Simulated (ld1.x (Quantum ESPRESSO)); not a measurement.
# Pseudopotential generation for rhodium: RRKJ, LDA (PZ)

Aim: build the potential from the settings below, then test how well it stands in for the atom: other configurations, scattering, ghost states and the plane-wave cutoff that it needs.

Program: ld1.x (Quantum ESPRESSO) 7.5. Reference atom: LDA (PZ), fully relativistic, spherical and spin-unpolarised. All values are calculated.

### 1 The atom and the settings

Typed settings, in words:

* element: rhodium (Rh, Z = 45)
* type: norm-conserving RRKJ (Kleinman–Bylander form)
* frozen core: [Kr]
* valence charge: 9
* reference configuration: 4d8 5s1 5p0
* partial waves: 5s (bound): rc 2.70 bohr; 5p (bound, empty): rc 4.00 bohr; 4d (bound): rc 1.75 bohr
* local potential: the d channel
* core correction: a·sin(br)/r model core, default radius (core density twice the valence density)

An earlier all-electron run gives the scale for the radii.

All-electron outer shells of the reference configuration (LDA (PZ), scalar-relativistic, ld1.x):

| shell | level (eV) | outermost node (bohr) | outermost maximum (bohr) |
| --- | --- | --- | --- |
| 4s | -82.55 | 0.47 | 0.88 |
| 4p | -50.53 | 0.47 | 0.94 |
| 4d | -6.15 | 0.46 | 1.15 |
| 5s | -4.59 | 1.19 | 2.63 |
| 5p | -0.97 | 1.35 | 3.78 |

### 2 The generation run

Input file Rh.in:

```
 &input
   title='Rh', zed=45., rel=2, dft='PZ', iswitch=3,
   config='[Kr] 4d8 5s1 5p0', rel_dist='average',
   nld=5, rlderiv=4.35, eminld=-2.0, emaxld=5.0, deld=0.02
 /
 &inputp
   pseudotype=2, tm=.false., rho0=0.005, lloc=2,
   nlcc=.true.,
   file_pseudopw='Rh.UPF', file_wfcaegen='ae.wfc', file_wfcncgen='nc.wfc', file_beta='beta', file_chi='chi'
 /
3
5S  1  0   1.00   0.00  2.70  2.70  0.0
5P  2  1   0.00   0.00  4.00  4.00  0.0
4D  3  2   8.00   0.00  1.75  1.75  0.0
 &test
   configts(1)='4d8 5s1 5p0'
 /
```

On the command line:

```console
ld1.x < Rh.in > Rh.out
```

Output in Rh.out (without the banner and most projector matrices):

```text
     Program LD1 v.7.5
     --------------------------- All-electron run ----------------------------

     Rh
     dirac relativistic calculation

     atomic number is 45.00
     dft =PZ   lsd =0 sic =0 latt =0  beta=0.20 tr2=1.0E-14
     Exchange-correlation= PZ
                           (   1   1   0   0   0   0   0)
     mesh =1233 r(mesh) =  98.82371 a.u. xmin = -7.00 dx = 0.01250
     1 Ry =  13.60569312 eV, c = 137.03599908

     n l j   nl                  e(Ry)          e(Ha)          e(eV)
     Spin orbit split results
     1 0 0.5 1S 1( 2.00)     -1690.2176      -845.1088    -22996.5819
     2 0 0.5 2S 1( 2.00)      -245.0476      -122.5238     -3334.0431
     2 1 0.5 2P 1( 2.00)      -227.0285      -113.5142     -3088.8797
     2 1 1.5 2P 1( 4.00)      -216.4160      -108.2080     -2944.4902
     3 0 0.5 3S 1( 2.00)       -43.7544       -21.8772      -595.3085
     3 1 0.5 3P 1( 2.00)       -36.6951       -18.3475      -499.2620
     3 1 1.5 3P 1( 4.00)       -34.8686       -17.4343      -474.4113
     4 0 0.5 4S 1( 2.00)        -6.0642        -3.0321       -82.5082
     4 1 0.5 4P 1( 2.00)        -3.9123        -1.9562       -53.2301
     4 1 1.5 4P 1( 4.00)        -3.6213        -1.8107       -49.2705
     3 2 1.5 3D 1( 4.00)       -22.3207       -11.1604      -303.6890
     3 2 2.5 3D 1( 6.00)       -21.9601       -10.9801      -298.7827
     4 2 1.5 4D 1( 3.20)        -0.4695        -0.2347        -6.3872
     4 2 2.5 4D 1( 4.80)        -0.4404        -0.2202        -5.9923
     5 0 0.5 5S 1( 1.00)        -0.3376        -0.1688        -4.5933
     5 1 0.5 5P 1( 0.00)        -0.0778        -0.0389        -1.0584
     5 1 1.5 5P 1( 0.00)        -0.0686        -0.0343        -0.9339
     Averaged results
     1 0     1S 1( 2.00)     -1690.2176      -845.1088    -22996.5819
     2 0     2S 1( 2.00)      -245.0476      -122.5238     -3334.0431
     2 1     2P 1( 6.00)      -219.9535      -109.9768     -2992.6201
     3 0     3S 1( 2.00)       -43.7544       -21.8772      -595.3085
     3 1     3P 1( 6.00)       -35.4774       -17.7387      -482.6949
     4 0     4S 1( 2.00)        -6.0642        -3.0321       -82.5082
     4 1     4P 1( 6.00)        -3.7183        -1.8592       -50.5904
     3 2     3D 1(10.00)       -22.1044       -11.0522      -300.7452
     4 2     4D 1( 8.00)        -0.4520        -0.2260        -6.1503
     5 0     5S 1( 1.00)        -0.3376        -0.1688        -4.5933
     5 1     5P 1( 0.00)        -0.0717        -0.0358        -0.9754

     final scf error:  6.4E-15 reached in  27 iterations

     Etot =   -9560.817675 Ry,   -4780.408838 Ha, -130081.551297 eV

     Ekin =    9964.908672 Ry,    4982.454336 Ha,  135579.489389 eV
     Encl =  -23155.656632 Ry,  -11577.828316 Ha, -315048.758196 eV
     Eh   =    3898.150454 Ry,    1949.075227 Ha,   53037.038823 eV
     Exc  =    -268.220169 Ry,    -134.110085 Ha,   -3649.321313 eV

     normalization and overlap integrals

     s(1S/1S) =  1.000000  <r> =   0.0327  <r2> =    0.0014  r(max) =   0.0211
     s(2S/2S) =  1.000000  <r> =   0.1417  <r2> =    0.0237  r(max) =   0.1201
     s(2P/2P) =  1.000000  <r> =   0.1204  <r2> =    0.0178  r(max) =   0.0936
     s(2P/2P) =  1.000000  <r> =   0.1252  <r2> =    0.0191  r(max) =   0.0971
     s(3S/3S) =  1.000000  <r> =   0.3912  <r2> =    0.1753  r(max) =   0.3520
     s(3P/3P) =  1.000000  <r> =   0.3835  <r2> =    0.1712  r(max) =   0.3390
     s(3P/3P) =  1.000000  <r> =   0.3944  <r2> =    0.1808  r(max) =   0.3476
     s(4S/4S) =  1.000000  <r> =   0.9792  <r2> =    1.0884  r(max) =   0.8766
     s(4P/4P) =  1.000000  <r> =   1.0595  <r2> =    1.2896  r(max) =   0.9216
     s(4P/4P) =  1.000000  <r> =   1.0916  <r2> =    1.3694  r(max) =   0.9568
     s(3D/3D) =  1.000000  <r> =   0.3686  <r2> =    0.1626  r(max) =   0.2882
     s(3D/3D) =  1.000000  <r> =   0.3721  <r2> =    0.1655  r(max) =   0.2918
     s(4D/4D) =  1.000000  <r> =   1.5799  <r2> =    3.1218  r(max) =   1.1398
     s(4D/4D) =  1.000000  <r> =   1.6080  <r2> =    3.2432  r(max) =   1.1541
     s(5S/5S) =  1.000000  <r> =   3.2522  <r2> =   12.2483  r(max) =   2.6336
     s(5P/5P) =  1.000000  <r> =   4.8517  <r2> =   28.2797  r(max) =   3.6449
     s(5P/5P) =  1.000000  <r> =   5.0652  <r2> =   30.8615  r(max) =   3.8318

     ------------------------ End of All-electron run ------------------------

     --------------------- Generating NC pseudopotential ---------------------

      Generating local pot.: lloc=2, j= 1.50, matching radius rcloc =   1.7500

      Generating local pot.: lloc=2, j= 2.50, matching radius rcloc =   1.7500

      Computing core charge for nlcc:

       r > 0.98 : true rho core
       r < 0.98 : rho core = a sin(br)/r    a=  13.89  b=   2.34

      Integrated core pseudo-charge :  10.18

     Fully relativistic calculation: |psi|^2

     Wfc 5S LC norm =  0.99996473 SC norm =  0.00003475 missing  0.00000052

     Wfc 5P LC norm =  0.99998520 SC norm =  0.00001475 missing  0.00000005

     Wfc 5P LC norm =  0.99998650 SC norm =  0.00001204 missing  0.00000146

      Wfc   5S  rcut= 2.700  Estimated cut-off energy=        6.14 Ry
      Using 4 Bessel functions for this wfc, rho(0) = 0.005
      This function has    0 nodes for 0 < r <    2.700

      Wfc   5P  rcut= 4.028  Estimated cut-off energy=       10.76 Ry
      This function has    0 nodes for 0 < r <    4.028

      Wfc   5P  rcut= 4.028  Estimated cut-off energy=       10.73 Ry
      This function has    0 nodes for 0 < r <    4.028

     ------------------- End of pseudopotential generation -------------------

     [... the all-electron block is printed once more ...]


     Computing logarithmic derivative in   4.36932
     Computing logarithmic derivative in   4.36932
     Computing the partial wave expansion
     R is outside the sphere for l=    0 j= 0.50
     R is outside the sphere for l=    1 j= 0.50
     R is outside the sphere for l=    1 j= 1.50
       no projector for channel:   2
       no projector for channel:   2

     ---------------------- Testing the pseudopotential ----------------------

     Rh
     dirac relativistic calculation

     atomic number is 45.00   valence charge is  9.00
     dft =PZ   lsd =0 sic =0 latt =0  beta=0.20 tr2=1.0E-14
     mesh =1233 r(mesh) =  98.82371 xmin = -7.00 dx = 0.01250

     n l  j  nl             e AE (Ry)       e PS (Ry)    De AE-PS (Ry)
     3 2 1.5 4D   1( 3.20)       -0.46945       -0.45189       -0.01756  !
     3 2 2.5 4D   1( 4.80)       -0.44043       -0.45189        0.01146  !
     1 0 0.5 5S   1( 1.00)       -0.33760       -0.33760        0.00000
     2 1 0.5 5P   1( 0.00)       -0.07779       -0.07779       -0.00000
     2 1 1.5 5P   1( 0.00)       -0.06864       -0.06864        0.00000

     eps = 2.7E-15  iter = 15

     Etot =   -9560.817675 Ry,   -4780.408838 Ha, -130081.551297 eV
     Etotps =   -60.582304 Ry,     -30.291152 Ha,    -824.264235 eV

     Ekin =      42.706636 Ry,      21.353318 Ha,     581.053389 eV
     Encl =    -118.869169 Ry,     -59.434585 Ha,   -1617.297442 eV
     Ehrt =      42.341171 Ry,      21.170585 Ha,     576.080976 eV
     Ecxc =     -27.214396 Ry,     -13.607198 Ha,    -370.270720 eV
     (Ecc =     -15.493388 Ry,      -7.746694 Ha,    -210.798278 eV)
     Epseu=       0.453454 Ry,       0.226727 Ha,       6.169561 eV

     ---------------------- End of pseudopotential test ----------------------
```

Wall time 3 s (1 thread, shared host). This counts the later configuration tests of the new file too.

[end of part 1 of 2]
